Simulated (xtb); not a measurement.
# doublet C3H7NSi+ at GFN2-xTB (ALPB cs2, reference state reference)

Wanted: the energy of doublet C3H7NSi+. 

Program for the calculation: xtb 6.7.1.

1 further run of the same task is left out (set aside as unsound or not needed).

### 1 The molecule

The species is C3H7NSi+ (12 atoms), meant as a doublet with charge +1. As SMILES of the parent species, `C1=NC[SiH2]C1`. Geometry: relaxed at GFN2-xTB. This is one conformer, not always the lowest. That shape belongs to the parent species and isn't relaxed for this state.

Bond lengths: C1–N2 1.253 Å, N2–C3 1.445 Å, C3–Si4 1.923 Å, C1–C5 1.506 Å, Si4–C5 1.907 Å, C1–H6 1.084 Å, C3–H7 1.092 Å, C3–H8 1.092 Å, Si4–H9 1.463 Å, Si4–H10 1.463 Å, C5–H11 1.091 Å, C5–H12 1.090 Å. Some angles: C1–N2–C3 116.2°, N2–C1–C5 123.1°, N2–C3–Si4 107.7°, C3–Si4–C5 90.3°, C1–C5–Si4 102.7°, N2–C1–H6 117.9°, C5–C1–H6 119.0°, N2–C3–H7 107.2°, N2–C3–H8 107.2°, Si4–C3–H7 114.1°.

### 2 The energy at GFN2-xTB (ALPB cs2, reference state reference)

.CHRG

```
1
```

.UHF

```
1
```

in.coord

```
$coord angs
    -1.2740800    -0.6505000     0.0702500  C
    -0.5230100    -1.1554800     0.9373300  N
     0.8156400    -0.6166700     1.0140700  C
     0.9698700     0.7550600    -0.3243000  Si
    -0.8367600     0.4550000    -0.8545800  C
    -2.2846100    -1.0332600    -0.0107100  H
     0.9630900    -0.2612700     2.0363900  H
     1.5078700    -1.4510500     0.8804200  H
     1.9320200     0.4278800    -1.3762500  H
     1.1845200     2.0884300     0.2372500  H
    -1.4957800     1.3138600    -0.7223000  H
    -0.9587600     0.1280000    -1.8875700  H
$end
```

On the command line:

```
xtb in.coord --gfn 2 --sp --alpb cs2 reference | tee xtb.out
```

Output:

```text
* xtb version 6.7.1
[...]
      * Solvation model:               ALPB
        Solvent                        cs2
[...]
        Solvent mass                       7.6140E+01 g/mol
[...]
          :  # basis functions                  33          :
[...]
          :  # electrons                        27          :
[...]
          :  Hamiltonian                  GFN2-xTB          :
[...]
          :  net charge                          1          :
          :  unpaired electrons                  1          :
[...]
   *** convergence criteria satisfied after 15 iterations ***
[...]
         ::                     SUMMARY                     ::
         :::::::::::::::::::::::::::::::::::::::::::::::::::::
         :: total energy             -14.188659941375 Eh    ::
         :: total w/o Gsasa/hb       -14.184604180061 Eh    ::
         :: gradient norm              0.100164695181 Eh/a0 ::
         :: HOMO-LUMO gap              3.784276344584 eV    ::
         ::.................................................::
         :: SCC energy               -14.388117666910 Eh    ::
         :: -> isotropic ES            0.111829336436 Eh    ::
         :: -> anisotropic ES         -0.008939603148 Eh    ::
         :: -> anisotropic XC          0.008831736078 Eh    ::
         :: -> dispersion             -0.006188553650 Eh    ::
         :: -> Gsolv                  -0.056011142510 Eh    ::
         ::    -> Gelec               -0.051955381197 Eh    ::
         ::    -> Gsasa               -0.008344822752 Eh    ::
         ::    -> Ghb                  0.000000000000 Eh    ::
         ::    -> Gshift               0.004289061439 Eh    ::
[...]
        14        1.0000           -0.4895611             -13.3216 (HOMO)
        15                         -0.3504915              -9.5374 (LUMO)
[...]
     #   Z          covCN         q      C6AA      α(0)
     1   6 C        2.958     0.086    26.084     8.377
     2   7 N        1.850    -0.056    23.048     7.115
     3   6 C        3.686    -0.071    22.075     6.726
     4  14 Si       3.697     0.557    95.806    18.747
     5   6 C        3.703    -0.159    23.747     6.967
     6   1 H        0.925     0.134     1.502     1.916
     7   1 H        0.924     0.121     1.604     1.980
     8   1 H        0.924     0.121     1.603     1.980
     9   1 H        0.919     0.015     2.816     2.624
    10   1 H        0.919     0.015     2.815     2.624
    11   1 H        0.924     0.118     1.628     1.995
    12   1 H        0.924     0.118     1.629     1.996
[...]
     #   Z sym  total        # sym  WBO       # sym  WBO       # sym  WBO
 ---------------------------------------------------------------------------
     1   6 C    3.940 --     2 N    1.911     5 C    1.005     6 H    0.917
     2   7 N    3.392 --     1 C    1.911     3 C    1.223
     3   6 C    3.892 --     2 N    1.223     8 H    0.946     7 H    0.946
                             4 Si   0.609
     4  14 Si   3.334 --     9 H    0.887    10 H    0.887     5 C    0.839
                             3 C    0.609
     5   6 C    3.948 --     1 C    1.005    12 H    0.936    11 H    0.935
                             4 Si   0.839
     6   1 H    0.981 --     1 C    0.917
     7   1 H    0.985 --     3 C    0.946
     8   1 H    0.985 --     3 C    0.946
     9   1 H    1.000 --     4 Si   0.887
    10   1 H    1.000 --     4 Si   0.887
[...]
molecular dipole:
                 x           y           z       tot (Debye)
 q only:        0.534       0.495      -0.258
   full:        0.255       0.278      -0.163       1.044
molecular quadrupole (traceless):
[...]
          | TOTAL ENERGY              -14.188659941375 Eh   |
          | GRADIENT NORM               0.100164695181 Eh/α |
          | HOMO-LUMO GAP               3.784276344584 eV   |
           -------------------------------------------------
[...]
```

Standard error:

```text
normal termination of xtb
```

Run time: 0.047 s. Hardware: 1 thread of Intel Xeon Platinum 8259CL at 2.50GHz (Skylake/Cascade Lake), shared host.

### 3 Outcome

At GFN2-xTB (ALPB cs2, reference state reference):

| quantity | value |
| --- | --- |
| total energy | -14.18866 Eh |
| HOMO energy (partly filled) | -13.32 eV |
| LUMO energy | -9.54 eV |
| dispersion energy | -16.25 kJ/mol |
| solvent term in the energy | -147.1 kJ/mol |
| mean polarisability (D4 model) | 63.0 bohr³ |
